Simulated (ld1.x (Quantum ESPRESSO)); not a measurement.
**A TM potential for Ni, from input to tests**

Do these settings give a usable potential? It is generated, then checked for transferability, scattering, ghosts and hardness.

Method: ld1.x (Quantum ESPRESSO) 7.5, LDA (PW92), scalar-relativistic.

## Step 1: The atom and the settings

The settings as typed:

```
element                 : nickel (Ni, Z = 28)
type                    : norm-conserving Troullier–Martins (Kleinman–Bylander form)
frozen core             : [Ar]
valence charge          : 10
reference configuration : 3d8 4s2 4p0
partial waves           : 4s (bound): rc 2.35 bohr; 4p (bound, empty): rc 2.05 bohr; 3d (bound): rc 1.00 bohr
local potential         : the d channel
core correction         : a·sin(br)/r model core, default radius (core density twice the valence density)
```

An earlier all-electron run gives the scale for the radii.

All-electron outer shells of the reference configuration (LDA (PW92), scalar-relativistic, ld1.x):

```
shell  level (eV)  outermost node (bohr)  outermost maximum (bohr)
   3s     -110.50                   0.30                      0.64
   3p      -71.26                   0.27                      0.65
   3d       -9.14                      –                      0.63
   4s       -5.86                   0.92                      2.21
   4p       -1.34                   1.00                      3.14
```

## Step 2: Generating the potential

File Ni.in:

```
 &input
   title='Ni', zed=28., rel=1, dft='PW', iswitch=3,
   config='[Ar] 3d8 4s2 4p0',
   nld=3, rlderiv=2.55, eminld=-3.0, emaxld=5.0, deld=0.02
 /
 &inputp
   pseudotype=2, tm=.true., lloc=2,
   nlcc=.true.,
   file_pseudopw='Ni.UPF', file_wfcaegen='ae.wfc', file_wfcncgen='nc.wfc', file_beta='beta', file_chi='chi'
 /
3
4S  1  0   2.00   0.00  2.35  2.35  0.0
4P  2  1   0.00   0.00  2.05  2.05  0.0
3D  3  2   8.00   0.00  1.00  1.00  0.0
 &test
   configts(1)='3d8 4s2 4p0'
 /
```

On the command line:

```console
$ ld1.x < Ni.in > Ni.out
```

What the program wrote to Ni.out (without the banner and most projector matrices):

```text
     Program LD1 v.7.5
     --------------------------- All-electron run ----------------------------

     Ni
     scalar relativistic calculation

     atomic number is 28.00
     dft =PW   lsd =0 sic =0 latt =0  beta=0.20 tr2=1.0E-14
     Exchange-correlation= PW
                           (   1   4   0   0   0   0   0)
     mesh =1195 r(mesh) =  98.77016 a.u. xmin = -7.00 dx = 0.01250
     1 Ry =  13.60569312 eV, c = 137.03599908

     n l     nl                  e(Ry)          e(Ha)          e(eV)
     1 0     1S 1( 2.00)      -602.3299      -301.1649     -8195.1153
     2 0     2S 1( 2.00)       -72.0161       -36.0081      -979.8293
     2 1     2P 1( 6.00)       -62.0442       -31.0221      -844.1544
     3 0     3S 1( 2.00)        -8.1217        -4.0608      -110.5009
     3 1     3P 1( 6.00)        -5.2375        -2.6187       -71.2598
     3 2     3D 1( 8.00)        -0.6718        -0.3359        -9.1403
     4 0     4S 1( 2.00)        -0.4307        -0.2153        -5.8596
     4 1     4P 1( 0.00)        -0.0983        -0.0492        -1.3374

     final scf error:  6.5E-15 reached in  34 iterations

     Etot =   -3036.119779 Ry,   -1518.059890 Ha,  -41308.514003 eV

     Ekin =    3076.951429 Ry,    1538.475714 Ha,   41864.056897 eV
     Encl =   -7292.255387 Ry,   -3646.127694 Ha,  -99216.188971 eV
     Eh   =    1300.594402 Ry,     650.297201 Ha,   17695.488315 eV
     Exc  =    -121.410223 Ry,     -60.705112 Ha,   -1651.870243 eV

     normalization and overlap integrals

     s(1S/1S) =  1.000000  <r> =   0.0542  <r2> =    0.0039  r(max) =   0.0353
     s(2S/2S) =  1.000000  <r> =   0.2454  <r2> =    0.0711  r(max) =   0.2055
     s(2P/2P) =  1.000000  <r> =   0.2155  <r2> =    0.0570  r(max) =   0.1641
     s(3S/3S) =  1.000000  <r> =   0.7415  <r2> =    0.6357  r(max) =   0.6410
     s(3P/3P) =  1.000000  <r> =   0.7794  <r2> =    0.7184  r(max) =   0.6491
     s(3D/3D) =  1.000000  <r> =   1.0110  <r2> =    1.3883  r(max) =   0.6252
     s(4S/4S) =  1.000000  <r> =   2.7829  <r2> =    9.0566  r(max) =   2.2096
     s(4P/4P) =  1.000000  <r> =   4.2187  <r2> =   21.6092  r(max) =   3.1355

     ------------------------ End of All-electron run ------------------------

     --------------------- Generating NC pseudopotential ---------------------

      Generating local pot.: lloc=2, matching radius rcloc =   1.0000

      Computing core charge for nlcc:

       r > 0.39 : true rho core
       r < 0.39 : rho core = a sin(br)/r    a=  34.31  b=   5.69

      Integrated core pseudo-charge :  10.24

      Wfc   4S  rcut= 2.323  Using Troullier-Martins method

      Wfc   4P  rcut= 2.050  Using Troullier-Martins method

     ------------------- End of pseudopotential generation -------------------

     [... the all-electron block is printed once more ...]


     Computing logarithmic derivative in   2.55120
     Computing logarithmic derivative in   2.55120
     Computing the partial wave expansion
     R is outside the sphere for l=    0 j= 0.00
     R is outside the sphere for l=    1 j= 0.00
       no projector for channel:   2

     ---------------------- Testing the pseudopotential ----------------------

     Ni
     scalar relativistic calculation

     atomic number is 28.00   valence charge is 10.00
     dft =PW   lsd =0 sic =0 latt =0  beta=0.20 tr2=1.0E-14
     mesh =1195 r(mesh) =  98.77016 xmin = -7.00 dx = 0.01250

     n l     nl             e AE (Ry)        e PS (Ry)    De AE-PS (Ry)
     3 2     3D   1( 8.00)       -0.67180       -0.67180       -0.00000
     1 0     4S   1( 2.00)       -0.43067       -0.43067        0.00000
     2 1     4P   1( 0.00)       -0.09830       -0.09830       -0.00000

     eps = 2.6E-15  iter = 20

     Etot =   -3036.119779 Ry,   -1518.059890 Ha,  -41308.514003 eV
     Etotps =  -100.146060 Ry,     -50.073030 Ha,   -1362.556555 eV

     Ekin =     128.889042 Ry,      64.444521 Ha,    1753.624750 eV
     Encl =    -262.771741 Ry,    -131.385870 Ha,   -3575.191667 eV
     Ehrt =      73.765140 Ry,      36.882570 Ha,    1003.625859 eV
     Ecxc =     -41.117372 Ry,     -20.558686 Ha,    -559.430342 eV
     (Ecc =     -21.977418 Ry,     -10.988709 Ha,    -299.018002 eV)
     Epseu=       1.088871 Ry,       0.544436 Ha,      14.814845 eV

     ---------------------- End of pseudopotential test ----------------------
```

It took 3.3 s on 1 thread of Intel Xeon Platinum 8488C, shared host. This counts the later configuration tests of the new file too.

All-electron and pseudo partial waves u(r) = r·R(r), from the program's wave files:

```csv
r (bohr),4s AE,4s PS
0.118,0.1275,0.0194
0.235,0.1051,0.0394
0.353,-0.1115,0.0612
0.470,-0.2527,0.0853
0.588,-0.2752,0.1132
0.705,-0.2117,0.1452
0.822,-0.1034,0.1824
0.940,0.0218,0.2256
1.058,0.1455,0.2747
1.175,0.2573,0.3285
1.292,0.3544,0.3854
1.410,0.4361,0.4435
1.528,0.5021,0.4988
1.645,0.5531,0.5474
1.763,0.5917,0.5874
1.880,0.6188,0.6166
1.998,0.6363,0.6357
2.115,0.6456,0.6455
2.232,0.6480,0.6480
2.350,0.6447,0.6447
2.468,0.6367,0.6367
2.585,0.6249,0.6249
2.702,0.6102,0.6102
2.820,0.5929,0.5929
2.938,0.5738,0.5738
3.055,0.5535,0.5535
```

## Step 3: Transferability test

File Ni.test.in:

```
 &input
   title='Ni', zed=28., rel=1, dft='PW', iswitch=2,
   config='[Ar] 3d8 4s2 4p0'
 /
 &test
   file_pseudo='Ni.UPF', nconf=10,
   configts(1)='3d8 4s2 4p0',
   configts(2)='3d8 4s1 4p0',
   configts(3)='3d8 4s0 4p0',
   configts(4)='3d7 4s0 4p0',
   configts(5)='3d7 4s2 4p1',
   configts(6)='3d7 4s2 4p0',
   configts(7)='3d9 4s1 4p0',
   configts(8)='3d6 4s0 4p0',
   configts(9)='3d8 4s2 4p0', lsdts(9)=1,
   configts(10)='3d8 4s1 4p0', lsdts(10)=1
 /
```

On the command line:

```console
$ ld1.x < Ni.test.in > Ni.test.out
```

Ni.test.out, the pseudopotential blocks, each with the warnings that came before it:

```text
     ---------------------- Testing the pseudopotential ----------------------

     Ni
     scalar relativistic calculation

     atomic number is 28.00   valence charge is 10.00
     dft =PW   lsd =0 sic =0 latt =0  beta=0.20 tr2=1.0E-14
     mesh =1195 r(mesh) =  98.77016 xmin = -7.00 dx = 0.01250

     n l     nl             e AE (Ry)        e PS (Ry)    De AE-PS (Ry)
     3 2     3D   1( 8.00)       -0.67180       -0.67180       -0.00000
     1 0     4S   1( 2.00)       -0.43067       -0.43067        0.00000
     2 1     4P   1( 0.00)       -0.09830       -0.09830       -0.00000

     eps = 2.4E-15  iter = 20

     Etot =   -3036.119779 Ry,   -1518.059890 Ha,  -41308.514002 eV
     Etotps =  -100.146060 Ry,     -50.073030 Ha,   -1362.556555 eV

     Ekin =     128.889042 Ry,      64.444521 Ha,    1753.624750 eV
     Encl =    -262.771741 Ry,    -131.385870 Ha,   -3575.191667 eV
     Ehrt =      73.765140 Ry,      36.882570 Ha,    1003.625859 eV
     Ecxc =     -41.117372 Ry,     -20.558686 Ha,    -559.430342 eV
     (Ecc =     -21.977418 Ry,     -10.988709 Ha,    -299.018002 eV)
     Epseu=       1.088871 Ry,       0.544436 Ha,      14.814845 eV

     ---------------------- End of pseudopotential test ----------------------

     ---------------------- Testing the pseudopotential ----------------------

     Ni
     [...]
     n l     nl             e AE (Ry)        e PS (Ry)    De AE-PS (Ry)
     3 2     3D   1( 8.00)       -1.34235       -1.33773       -0.00462
     1 0     4S   1( 1.00)       -0.99266       -0.99380        0.00114
     2 1     4P   1( 0.00)       -0.57281       -0.57362        0.00081

     eps = 4.1E-15  iter = 14

     Etot =   -3035.414623 Ry,   -1517.707312 Ha,  -41298.919866 eV
     Etotps =   -99.440433 Ry,     -49.720216 Ha,   -1352.956011 eV
     dEtot_ae =       0.705156 Ry
     dEtot_ps =       0.705627 Ry,   Delta E=      -0.000471 Ry

     [...]
     ---------------------- End of pseudopotential test ----------------------

     ---------------------- Testing the pseudopotential ----------------------

     Ni
     [...]
     n l     nl             e AE (Ry)        e PS (Ry)    De AE-PS (Ry)
     3 2     3D   1( 8.00)       -2.11016       -2.10297       -0.00719  !
     1 0     4S   1( 0.00)       -1.60490       -1.61168        0.00678  !
     2 1     4P   1( 0.00)       -1.10631       -1.11230        0.00599  !

     eps = 4.2E-15  iter = 14

     Etot =   -3034.117141 Ry,   -1517.058571 Ha,  -41281.266723 eV
     Etotps =   -98.139591 Ry,     -49.069795 Ha,   -1335.257154 eV
     dEtot_ae =       2.002638 Ry
     dEtot_ps =       2.006469 Ry,   Delta E=      -0.003831 Ry

     [...]
     ---------------------- End of pseudopotential test ----------------------

     Warning: n=1, l=0 expected 0 nodes, found 1
     Warning: n=2, l=1 expected 0 nodes, found 1
     ---------------------- Testing the pseudopotential ----------------------

     Ni
     [...]
     n l     nl             e AE (Ry)        e PS (Ry)    De AE-PS (Ry)
     3 2     3D   1( 7.00)       -3.48316       -3.51112        0.02796  !
     1 0     4S   1( 0.00)       -2.46586       -2.46586        0.00000
     2 1     4P   1( 0.00)       -1.86613       -1.86613        0.00000

     eps = 6.1E-15  iter = 12

     Etot =   -3031.338647 Ry,   -1515.669324 Ha,  -41243.463385 eV
     Etotps =   -95.353751 Ry,     -47.676876 Ha,   -1297.353879 eV
     dEtot_ae =       4.781132 Ry
     dEtot_ps =       4.792308 Ry,   Delta E=      -0.011176 Ry

     [...]
     ---------------------- End of pseudopotential test ----------------------

     ---------------------- Testing the pseudopotential ----------------------

     Ni
     [...]
     n l     nl             e AE (Ry)        e PS (Ry)    De AE-PS (Ry)
     3 2     3D   1( 7.00)       -1.20938       -1.23257        0.02319  !
     1 0     4S   1( 2.00)       -0.60751       -0.60474       -0.00278
     2 1     4P   1( 1.00)       -0.20226       -0.19902       -0.00324

     eps = 4.0E-15  iter = 20

     Etot =   -3035.335900 Ry,   -1517.667950 Ha,  -41297.848776 eV
     Etotps =   -99.350546 Ry,     -49.675273 Ha,   -1351.733045 eV
     dEtot_ae =       0.783880 Ry
     dEtot_ps =       0.795513 Ry,   Delta E=      -0.011634 Ry

     [...]
     ---------------------- End of pseudopotential test ----------------------

     BEWARE! Errors in PS-KS equations
     Warning: n=3, l=2 expected 0 nodes, found 1
     ---------------------- Testing the pseudopotential ----------------------

     Ni
     [...]
     n l     nl             e AE (Ry)        e PS (Ry)    De AE-PS (Ry)
     3 2     3D   1( 7.00)       -1.78662       -3.51112        1.72449  !
     1 0     4S   1( 2.00)       -1.12231       -1.19036        0.06805  !
     2 1     4P   1( 0.00)       -0.65917       -0.65917        0.00000

     eps = 6.9E-15  iter = 34

     Etot =   -3034.913670 Ry,   -1517.456835 Ha,  -41292.104051 eV
     Etotps =   -97.734470 Ry,     -48.867235 Ha,   -1329.745210 eV
     dEtot_ae =       1.206109 Ry
     dEtot_ps =       2.411589 Ry,   Delta E=      -1.205480 Ry

     [...]
     ---------------------- End of pseudopotential test ----------------------

     ---------------------- Testing the pseudopotential ----------------------

     Ni
     [...]
     n l     nl             e AE (Ry)        e PS (Ry)    De AE-PS (Ry)
     3 2     3D   1( 9.00)       -0.36150       -0.35494       -0.00657  !
     1 0     4S   1( 1.00)       -0.34767       -0.35285        0.00518  !
     2 1     4P   1( 0.00)       -0.06184       -0.06399        0.00215

     eps = 2.5E-16  iter = 35

     Etot =   -3036.240101 Ry,   -1518.120051 Ha,  -41310.151068 eV
     Etotps =  -100.259185 Ry,     -50.129592 Ha,   -1364.095698 eV
     dEtot_ae =      -0.120322 Ry
     dEtot_ps =      -0.113125 Ry,   Delta E=      -0.007197 Ry

     [...]
     ---------------------- End of pseudopotential test ----------------------

     ---------------------- Testing the pseudopotential ----------------------

     Ni
     [...]
     n l     nl             e AE (Ry)        e PS (Ry)    De AE-PS (Ry)
     3 2     3D   1( 6.00)       -5.05553       -5.15929        0.10376  !
     1 0     4S   1( 0.00)       -3.43032       -3.43032        0.00000
     2 1     4P   1( 0.00)       -2.74019       -2.74019        0.00000

     eps = 5.7E-15  iter = 18

     Etot =   -3027.084962 Ry,   -1513.542481 Ha,  -41185.589047 eV
     Etotps =   -91.037395 Ry,     -45.518697 Ha,   -1238.626853 eV
     dEtot_ae =       9.034818 Ry
     dEtot_ps =       9.108665 Ry,   Delta E=      -0.073847 Ry

     [...]
     ---------------------- End of pseudopotential test ----------------------

     ---------------------- Testing the pseudopotential ----------------------

     Ni
     [...]
     n l     nl             e AE (Ry)        e PS (Ry)    De AE-PS (Ry)
     3 2     3D   1( 5.00)       -0.73429       -0.73650        0.00222
     1 0     4S   1( 1.00)       -0.44270       -0.44229       -0.00041
     2 1     4P   1( 0.00)       -0.10247       -0.10210       -0.00037
     3 2     3D   2( 3.00)       -0.59575       -0.59168       -0.00406
     1 0     4S   2( 1.00)       -0.41766       -0.41834        0.00068
     2 1     4P   2( 0.00)       -0.09433       -0.09479        0.00046

     eps = 6.1E-15  iter = 20

     Etot =   -3036.189067 Ry,   -1518.094534 Ha,  -41309.456715 eV
     Etotps =  -100.218505 Ry,     -50.109253 Ha,   -1363.542230 eV
     dEtot_ae =      -0.069288 Ry
     dEtot_ps =      -0.072446 Ry,   Delta E=       0.003158 Ry

     [...]
     ---------------------- End of pseudopotential test ----------------------

     ---------------------- Testing the pseudopotential ----------------------

     Ni
     [...]
     n l     nl             e AE (Ry)        e PS (Ry)    De AE-PS (Ry)
     3 2     3D   1( 5.00)       -1.40565       -1.40300       -0.00265
     1 0     4S   1( 1.00)       -1.03446       -1.03511        0.00065
     2 1     4P   1( 0.00)       -0.60439       -0.60477        0.00038
     3 2     3D   2( 3.00)       -1.24904       -1.24076       -0.00829  !
     1 0     4S   2( 0.00)       -0.92564       -0.92755        0.00192
     2 1     4P   2( 0.00)       -0.52029       -0.52180        0.00151

     eps = 5.0E-15  iter = 14

     Etot =   -3035.519500 Ry,   -1517.759750 Ha,  -41300.346790 eV
     Etotps =   -99.547818 Ry,     -49.773909 Ha,   -1354.417058 eV
     dEtot_ae =       0.600279 Ry
     dEtot_ps =       0.598242 Ry,   Delta E=       0.002037 Ry

     [...]
     ---------------------- End of pseudopotential test ----------------------
```

1 test gave no usable energy difference (3d7 4s2 4p0).

The tests as a table, with energies relative to 3d8 4s2 4p0. Spin-polarised rows fill open shells by Hund's rule and count from the unpolarised reference. A star marks tests that logged a warning.

```csv
valence configuration,charge,ΔE all-electron (eV),error AE − PS (meV)
3d8 4s1 4p0,+1,9.594,-6.4
3d8 4s0 4p0,+2,27.247,-52
3d7 4s0 4p0 *,+3,65.051,-152
3d7 4s2 4p1,0,10.665,-158
3d9 4s1 4p0,0,-1.637,-98
3d6 4s0 4p0,+4,122.925,-1005
3d8 4s2 4p0 (spin-polarised),0,-0.943,+43
3d8 4s1 4p0 (spin-polarised),+1,8.167,+28
```

## Step 4: Logarithmic derivatives

Taken from the files of the generation run. The phase is arctan(r·u′/u) with u = r·R, unwrapped, with energies in Ry. A pole is an energy at which the radial function vanishes at the test radius. The pseudo phase is shifted by a multiple of π to meet the all-electron one at the reference energy. Levels narrower than the energy grid can be missing from the poles. The last column is the largest difference on the grid between −1 and +1 Ry.

| channel | radius (bohr) | reference (Ry) | poles AE | poles PS | window around the reference with phases within 0.05 rad (Ry) | largest difference near zero (rad) |
| --- | --- | --- | --- | --- | --- | --- |
| s | 2.55 | -0.43 | 1.30 | 1.07, 2.81 | below 1.3 | 0.023 |
| p | 2.55 | -0.10 | 2.35 | 2.13 | below 2.8 | 0.014 |
| d | 2.55 | -0.67 | -0.57, 4.22 | -0.57, 4.29 | the whole range | 0.004 |

Phases (rad) along the scan:

```csv
E (Ry),s AE,s PS,p AE,p PS
-3.00,1.298,1.296,1.327,1.324
-2.52,1.259,1.257,1.300,1.298
-2.04,1.198,1.196,1.264,1.262
-1.56,1.090,1.087,1.210,1.208
-1.08,0.843,0.839,1.121,1.119
-0.60,0.061,0.060,0.945,0.944
-0.12,-0.990,-0.993,0.487,0.487
0.36,-1.348,-1.359,-0.546,-0.553
0.84,-1.492,-1.515,-1.158,-1.171
1.32,-1.574,-1.629,-1.382,-1.399
1.80,-1.633,-1.855,-1.492,-1.515
2.28,-1.685,-4.467,-1.562,-1.594
2.76,-1.740,-4.702,-1.616,-1.663
3.24,-1.808,-4.776,-1.663,-1.743
3.72,-1.910,-4.832,-1.713,-1.872
4.20,-2.101,-4.889,-1.773,-2.206
4.68,-2.580,-4.964,-1.860,-3.511
```

## Step 5: Plane-wave convergence, by spherical Bessel functions

A separate test, outside the generator: the pseudo-atom's Hamiltonian at the reference potential is diagonalised in spherical Bessel functions j_l(qr) that vanish at 20 bohr, with q² up to the cutoff.

All-electron valence levels (Ry): 4s -0.4307, 4p -0.0983, 3d -0.6718. The lowest levels of each channel (Ry) by cutoff; the last column sums, over occupied levels, occupation times the distance from the level at 400 Ry. A positive value at high cutoff is not a bound level.

```csv
cutoff (Ry),s #1,s #2,p #1,p #2,d #1,f #1,Σ f·Δε (mRy)
8,-1.9141,-0.4261,-0.0976,0.0498,0.0643,0.1143,5897.7
18,-13.7640,-0.4294,-0.0984,0.0497,0.0638,0.1143,5887.3
35,-24.0887,-0.4306,-4.4246,-0.0983,0.0631,0.1143,5879.1
55,-29.3235,-0.4307,-8.7213,-0.0983,0.0603,0.1143,5856.2
90,-31.9725,-0.4307,-12.5571,-0.0983,-0.1895,0.1143,3857.9
140,-32.4887,-0.4307,-13.8031,-0.0983,-0.6001,0.1143,573.2
230,-32.5048,-0.4307,-13.9219,-0.0983,-0.6715,0.1143,1.9
300,-32.5084,-0.4307,-13.9232,-0.0983,-0.6716,0.1143,1.0
400,-32.5090,-0.4307,-13.9243,-0.0983,-0.6717,0.1143,0.0
```

The sum stays within 10 mRy from 230 Ry and within 1 mRy from 300 Ry. The sum leaves out empty levels, which can need more. Ghost test: ghost states, bound below the all-electron valence or empty levels of the same l: s at -442.3 eV, p at -189.4 eV.

## Step 6: Summary of results

| quantity | value |
| --- | --- |
| cutoffs for 10 and 1 mRy, occupied levels | 230 Ry and 300 Ry |
| bound ghosts | s at -442.31 eV, p at -189.45 eV |
| largest test error (AE − PS), unpolarised tests | -1005 meV, for 3d6 4s0 4p0 (1 test unsolved) |
| largest phase difference near zero energy, channels read | 0.023 rad |

It has a bound ghost (s, p), a state that the atom doesn't have, and that rules the file out. The worst unpolarised test, 3d6 4s0 4p0, is off by 1005 meV on 122.9 eV; by total energies transferability rates as poor. That test lies far up in energy; among those under 40 eV, nearer to bonding, the largest error is 158 meV. Of the tests 1 gave no usable energy difference, which is a warning in itself. It counts as very hard, with 230 Ry needed at the looser tolerance. The slowest occupied level is 3d: taken alone it needs 230 Ry to come within 1 mRy, against 21 Ry for 4s. Near zero energy the phases of the channels with partial waves agree within 0.023 rad.
